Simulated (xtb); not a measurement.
# CH10PSi3 (SMILES [SiH2]C[SiH]([SiH3])P): GFN1-xTB

Wanted: an optimisation with harmonic vibrations of CH10PSi3. 

The results are computed with xtb 6.7.1.

9 further runs of the same task are left out: 9 set aside as unsound or not needed.

### 1 Starting point

CH10PSi3: 15 atoms, total charge 0, spin state doublet. As SMILES, `[SiH2]C[SiH]([SiH3])P`. The coordinates come from a GFN2-xTB relaxation. This is one conformer, not always the lowest. The run starts from this shape.

Bond lengths: Si1–C2 1.901 Å, C2–Si3 1.920 Å, Si3–Si4 2.327 Å, Si3–P5 2.253 Å, Si1–H6 1.459 Å, Si1–H7 1.457 Å, C2–H8 1.091 Å, C2–H9 1.092 Å, Si3–H10 1.478 Å, Si4–H11 1.463 Å, Si4–H12 1.467 Å, Si4–H13 1.465 Å, P5–H14 1.387 Å, P5–H15 1.383 Å. Some angles: Si1–C2–Si3 114.7°, C2–Si3–Si4 112.4°, C2–Si3–P5 109.2°, Si4–Si3–P5 111.9°, Si1–C2–H8 109.4°, Si1–C2–H9 108.6°, Si3–C2–H8 108.9°, Si3–C2–H9 108.8°, C2–Si1–H6 112.3°, C2–Si1–H7 113.0°.

### 2 An optimisation with harmonic vibrations at GFN1-xTB

geom.xyz reads:

```xyz
15

Si    -0.25812000     2.57987000     0.65704000
C     -0.72617000     0.73844000     0.70266000
Si     0.63183000    -0.45113000     0.04817000
Si    -0.11159000    -2.65153000    -0.09913000
P      1.39423000     0.31086000    -1.93042000
H     -1.41605000     3.45108000     0.83102000
H      0.85263000     2.90674000     1.54177000
H     -0.98136000     0.45448000     1.72520000
H     -1.63427000     0.59532000     0.11347000
H      1.80061000    -0.28229000     0.93698000
H      0.91591000    -3.57949000    -0.57113000
H     -1.26243000    -2.79963000    -0.99604000
H     -0.54865000    -3.13063000     1.21475000
H      1.17490000     1.64286000    -1.61142000
H      0.16854000     0.21505000    -2.56293000
```

Launch:

```
$ xtb --ohess vtight --uhf 1 --gfn 1 -- geom.xyz > geom.out 2> xtb.err
```

The log of the run:

```text
* xtb version 6.7.1
[...]
          :  # basis functions                  64          :
[...]
          :  # electrons                        31          :
[...]
          :  Hamiltonian                  GFN1-xTB          :
[...]
          :  net charge                          0          :
          :  unpaired electrons                  1          :
[...]
   *** convergence criteria satisfied after 11 iterations ***
[...]
   *** GEOMETRY OPTIMIZATION CONVERGED AFTER 52 ITERATIONS ***
[...]
   *** convergence criteria satisfied after 3 iterations ***
[...]
         ::                     SUMMARY                     ::
         :::::::::::::::::::::::::::::::::::::::::::::::::::::
         :: total energy             -15.611158588402 Eh    ::
         :: gradient norm              0.000041635237 Eh/a0 ::
         :: HOMO-LUMO gap              2.089408029516 eV    ::
         ::.................................................::
         :: SCC energy               -15.739227872314 Eh    ::
         :: -> electrostatic           0.008894551879 Eh    ::
         :: repulsion energy           0.135747627103 Eh    ::
         :: dispersion energy         -0.007678343191 Eh    ::
         :: halogen bond corr.         0.000000000000 Eh    ::
         :: add. restraining           0.000000000000 Eh    ::
         :: total charge              -0.000000000000 e     ::
         :::::::::::::::::::::::::::::::::::::::::::::::::::::
[...]
        16        1.0000           -0.3311757              -9.0118 (HOMO)
        17                         -0.2543914              -6.9223 (LUMO)
[...]
     #   Z sym  total        # sym  WBO       # sym  WBO       # sym  WBO
 ---------------------------------------------------------------------------
     1  14 Si   3.327 --     2 C    1.032     7 H    0.945     6 H    0.944
                             3 Si   0.141
     2   6 C    3.949 --     1 Si   1.032     3 Si   0.968     9 H    0.892
                             8 H    0.890
     3  14 Si   4.463 --     5 P    1.123     4 Si   0.992     2 C    0.968
                            10 H    0.895     1 Si   0.141
     4  14 Si   3.968 --     3 Si   0.992    11 H    0.922    13 H    0.919
                            12 H    0.919
     5  15 P    3.162 --     3 Si   1.123    15 H    0.926    14 H    0.891
     6   1 H    1.002 --     1 Si   0.944
     7   1 H    1.001 --     1 Si   0.945
     8   1 H    0.993 --     2 C    0.890
     9   1 H    1.002 --     2 C    0.892
[...]
 projected vibrational frequencies (cm⁻¹)
eigval :       -0.00    -0.00    -0.00     0.00     0.00     0.00
eigval :       45.78    65.63    69.39    84.31   120.33   131.21
eigval :      150.35   176.49   382.08   414.17   416.34   460.91
eigval :      517.49   522.34   553.46   606.40   629.72   661.32
eigval :      681.68   713.89   752.06   838.27   848.31   870.46
eigval :      875.20   877.08   957.38  1134.96  1361.91  2071.29
eigval :     2073.68  2082.62  2134.66  2141.88  2148.01  2153.99
eigval :     2258.70  2870.94  2885.39
[...]
         ::                  THERMODYNAMIC                  ::
         :::::::::::::::::::::::::::::::::::::::::::::::::::::
         :: total free energy         -15.560540819499 Eh   ::
         ::.................................................::
         :: total energy              -15.611158588403 Eh   ::
         :: zero point energy           0.088256435498 Eh   ::
         :: G(RRHO) w/o ZPVE           -0.037638666595 Eh   ::
         :: G(RRHO) contrib.            0.050617768903 Eh   ::
         :::::::::::::::::::::::::::::::::::::::::::::::::::::
[...]
          | TOTAL ENERGY              -15.611158588403 Eh   |
          | TOTAL ENTHALPY            -15.510386477078 Eh   |
          | TOTAL FREE ENERGY         -15.560540819499 Eh   |
          | GRADIENT NORM               0.000041647254 Eh/α |
[...]
```

Standard error:

```text
normal termination of xtb
```

It took 1.9 s on 1 thread of AMD EPYC 9R45 (Zen 5), shared host.

### 3 Results

At GFN1-xTB:

```
                   quantity          value
    total energy at the end   -15.61116 Eh
              dipole moment         1.74 D
HOMO energy (partly filled)       -9.01 eV
                LUMO energy       -6.92 eV
          dispersion energy  -20.16 kJ/mol
 lowest harmonic wavenumber        46 cm⁻¹
highest harmonic wavenumber      2885 cm⁻¹
          zero-point energy   231.7 kJ/mol
```

At the final geometry: Bond lengths: Si1–C2 1.926 Å, C2–Si3 1.943 Å, Si3–Si4 2.333 Å, Si3–P5 2.241 Å, Si1–H6 1.471 Å, Si1–H7 1.470 Å, C2–H8 1.103 Å, C2–H9 1.103 Å, Si3–H10 1.473 Å, Si4–H11 1.463 Å, Si4–H12 1.465 Å, Si4–H13 1.464 Å, P5–H14 1.410 Å, P5–H15 1.399 Å. Some angles: Si1–C2–Si3 111.1°, C2–Si3–Si4 109.3°, C2–Si3–P5 112.8°, Si4–Si3–P5 116.4°, Si1–C2–H8 109.8°, Si1–C2–H9 109.1°, Si3–C2–H8 111.6°, Si3–C2–H9 110.1°, C2–Si1–H6 107.9°, C2–Si1–H7 106.8°. All 39 modes are real, so the shape is a minimum at this level. Mulliken charges run from -0.22 on C2 to +0.16 on Si1.
